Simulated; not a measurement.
**Nudged elastic band run: Mg₁₂BCl₃O₁₂**

Input file:

```yaml
crystal:
  lattice:
    - [5.471592, 0.0, 0.0]
    - [2.735796, 4.738538, 0.0]
    - [0.0, 0.0, 18.58442]
  atoms:
    - { symbol: Mg, position: [0.0, 0.0, 0.0538085] }
    - { symbol: O, position: [0.3333333, 0.8333333, 0.1139064] }
    - { symbol: Mg, position: [0.0, 0.5, 0.0538085] }
    - { symbol: O, position: [0.3333333, 0.3333333, 0.1139064] }
    - { symbol: Mg, position: [0.5, 0.0, 0.0538085] }
    - { symbol: O, position: [0.8333333, 0.8333333, 0.1139064] }
    - { symbol: Mg, position: [0.5, 0.5, 0.0538085] }
    - { symbol: O, position: [0.8333333, 0.3333333, 0.1139064] }
    - { symbol: Mg, position: [0.66681822, 0.66763178, 0.1879681] }
    - { symbol: O, position: [1.00327352, 0.49946354, 0.25105218] }
    - { symbol: Mg, position: [0.66682305, 0.16564041, 0.18796944] }
    - { symbol: O, position: [1.00327384, 0.99737903, 0.25105366] }
    - { symbol: Mg, position: [0.16586559, 0.667112, 0.18699764] }
    - { symbol: O, position: [0.49649763, 0.50181354, 0.2486665] }
    - { symbol: Mg, position: [0.1669418, 0.16657201, 0.18754723] }
    - { symbol: O, position: [0.49714453, 0.00148976, 0.24965335] }
    - { symbol: Mg, position: [0.33627806, 0.33737787, 0.32303462] }
    - { symbol: O, position: [0.66172281, 0.17456613, 0.38060165] }
    - { symbol: Mg, position: [0.33625595, 0.82656647, 0.32303663] }
    - { symbol: O, position: [0.66170066, 0.66390787, 0.380604] }
    - { symbol: Mg, position: [0.82735896, 0.33641028, 0.32082966] }
    - { symbol: O, position: [0.16432579, 0.16796601, 0.38188261] }
    - { symbol: Mg, position: [0.82998067, 0.83509529, 0.32554875] }
    - { symbol: O, position: [0.16203084, 0.66909184, 0.39124921] }
    - { symbol: B, position: [0.1634892, 0.66840788, 0.46364444] }
    - { symbol: Cl, position: [-0.14590598, 0.82320694, 0.51857627] }
    - { symbol: Cl, position: [0.16196641, 0.16926061, 0.46872796] }
    - { symbol: Cl, position: [0.4723261, 0.51409542, 0.5184746] }
basis:
  ecutwfc: 420.0
kpoints:
  mp_grid: { grid: [2, 2, 1] }
hamiltonian:
  xc: pbesol
  pseudopotentials: { kind: paw, paw: { folder: soft_1 } }
scf:
  occupations: { method: gaussian, width: 0.05 }
  lower_state_search: "off"
neb:
  images: 5
  f_tol: 0.05
  initial_path: idpp
  max_iterations: 35
  spring: { min: 2.0, max: 10.0 }
  constraints: [{ sites: [0, 1, 2, 3, 4, 5, 6, 7] }]
  final_atoms:
    - { symbol: Mg, position: [0.0, 0.0, 0.05380851] }
    - { symbol: O, position: [0.33333338, 0.83333332, 0.11390638] }
    - { symbol: Mg, position: [2.0e-08, 0.49999999, 0.05380851] }
    - { symbol: O, position: [0.33333336, 0.33333333, 0.11390638] }
    - { symbol: Mg, position: [0.50000002, 0.0, 0.05380851] }
    - { symbol: O, position: [0.8333334, 0.83333332, 0.11390638] }
    - { symbol: Mg, position: [0.50000004, 0.49999999, 0.05380851] }
    - { symbol: O, position: [0.83333339, 0.33333333, 0.11390638] }
    - { symbol: Mg, position: [0.66120098, 0.66926933, 0.19049434] }
    - { symbol: O, position: [0.99938377, 0.50015782, 0.25244981] }
    - { symbol: Mg, position: [0.66679848, 0.16649356, 0.18613611] }
    - { symbol: O, position: [0.99143125, 1.00412796, 0.24937464] }
    - { symbol: Mg, position: [0.1691924, 0.66969841, 0.19071685] }
    - { symbol: O, position: [0.50436513, 0.49199413, 0.24913386] }
    - { symbol: Mg, position: [0.16920066, 0.16079147, 0.19072395] }
    - { symbol: O, position: [0.50440414, 0.00340277, 0.24912371] }
    - { symbol: Mg, position: [0.33711744, 0.33127754, 0.31736226] }
    - { symbol: O, position: [0.66690199, 0.16631616, 0.3794165] }
    - { symbol: Mg, position: [0.33211734, 0.83376935, 0.44094508] }
    - { symbol: O, position: [0.71678426, 0.64132433, 0.39922003] }
    - { symbol: Mg, position: [0.83177977, 0.33211965, 0.31842266] }
    - { symbol: O, position: [0.14624769, 0.21084964, 0.39480971] }
    - { symbol: Mg, position: [0.83180783, 0.83565312, 0.31845922] }
    - { symbol: O, position: [0.14618997, 0.64236372, 0.39487668] }
    - { symbol: B, position: [0.00633512, 0.49651728, 0.41457406] }
    - { symbol: Cl, position: [-0.35067407, 1.17488063, 0.4676656] }
    - { symbol: Cl, position: [0.16771008, -0.08443535, 0.56313732] }
    - { symbol: Cl, position: [0.1228322, 0.4379786, 0.55624553] }
  order_check: true
```

Launched with:

```bash
$ dft run input.yaml --threads 2 --pin off --max-ram 5120MiB --backend cpu --events-out ev --progress --plain --runs-dir out
```

Output, in part (warnings, iteration lines):

```
NEB end point (image 0): max|allowed force component| = 8.438e-3 eV/Å (the criterion of neb.relax_end_points is 1.000e-2)
NEB end point (image 6): max|allowed force component| = 1.989e-2 eV/Å (the criterion of neb.relax_end_points is 1.000e-2)
NEB iter   1: max|band force component| = 3.830e0 eV/Å  barrier→ = 4.3074 eV  barrier← = 9.0057 eV  Δτ_max = 0.2000 Å  (190 SCF iters)
NEB iter   2: max|band force component| = 2.767e0 eV/Å  barrier→ = 3.3731 eV  barrier← = 8.0714 eV  Δτ_max = 0.2000 Å  (101 SCF iters)
NEB iter   3: max|band force component| = 2.252e0 eV/Å  barrier→ = 2.8208 eV  barrier← = 7.5191 eV  Δτ_max = 0.2000 Å  (96 SCF iters)
NEB iter   4: max|band force component| = 2.579e0 eV/Å  barrier→ = 2.5858 eV  barrier← = 7.2841 eV  Δτ_max = 0.2000 Å  (86 SCF iters)
NEB iter   5: max|band force component| = 2.616e0 eV/Å  barrier→ = 1.9885 eV  barrier← = 6.6868 eV  Δτ_max = 0.2000 Å  (99 SCF iters)
NEB iter   6: max|band force component| = 7.912e0 eV/Å  barrier→ = 2.3718 eV  barrier← = 7.0701 eV  Δτ_max = 0.1011 Å  (84 SCF iters)
NEB iter   7: max|band force component| = 2.611e0 eV/Å  barrier→ = 1.5533 eV  barrier← = 6.2517 eV  Δτ_max = 0.2000 Å  (72 SCF iters)
NEB iter   8: max|band force component| = 2.210e0 eV/Å  barrier→ = 1.3562 eV  barrier← = 6.0545 eV  Δτ_max = 0.1010 Å  (74 SCF iters)
[... lines left out ...]
NEB iter  32: max|band force component| = 3.477e0 eV/Å  barrier→ = 0.1629 eV  barrier← = 4.8612 eV  Δτ_max = 0.2000 Å  (90 SCF iters)
Error: NEB band did not converge after 35 iterations: max|band force component| = 2.69e0 eV/Å (threshold 5.0e-2); raise `neb.max_iterations` in a new run, which can start from the last band evaluated (`neb.initial_path`, with `crystal.atoms` and `neb.final_atoms` set to its first and last images), …
```

It did not converge within its limit. The band didn't meet its force threshold, so its energies are provisional: the largest band force was still 2.69 eV/Å, and over the last iterations the top stayed at 0.16 eV. Neighbouring images lie up to 2.8 Å apart, so the band is torn or far too coarse. Limits of this set-up: coarse k mesh, thin slab, slab without dipole correction, no dispersion correction for a molecule that may bind weakly, PAW files made for another functional.

Final band (atoms are numbered from 1 in the order of the input):

```
image  path coordinate (Å)  energy (eV)  Mg9–Mg19 (Å)  O12–Mg19 (Å)  Mg13–Mg19 (Å)
    0                 0.00        0.000          2.96          2.07           2.97
    1                 0.97        0.152          3.04          2.08           3.02
    2                 1.95        0.050          3.08          2.22           3.11
    3                 4.02       -0.031          3.15          2.59           3.26
    4                 6.82       -1.532          3.01          2.22           3.04
    5                 9.31       -2.115          4.20          3.22           4.22
    6                11.81       -4.698          4.91          3.91           4.90
```

Run time: 38 min on 2 threads of Arm Neoverse V2, on a shared host, peak memory 1.6 GiB.
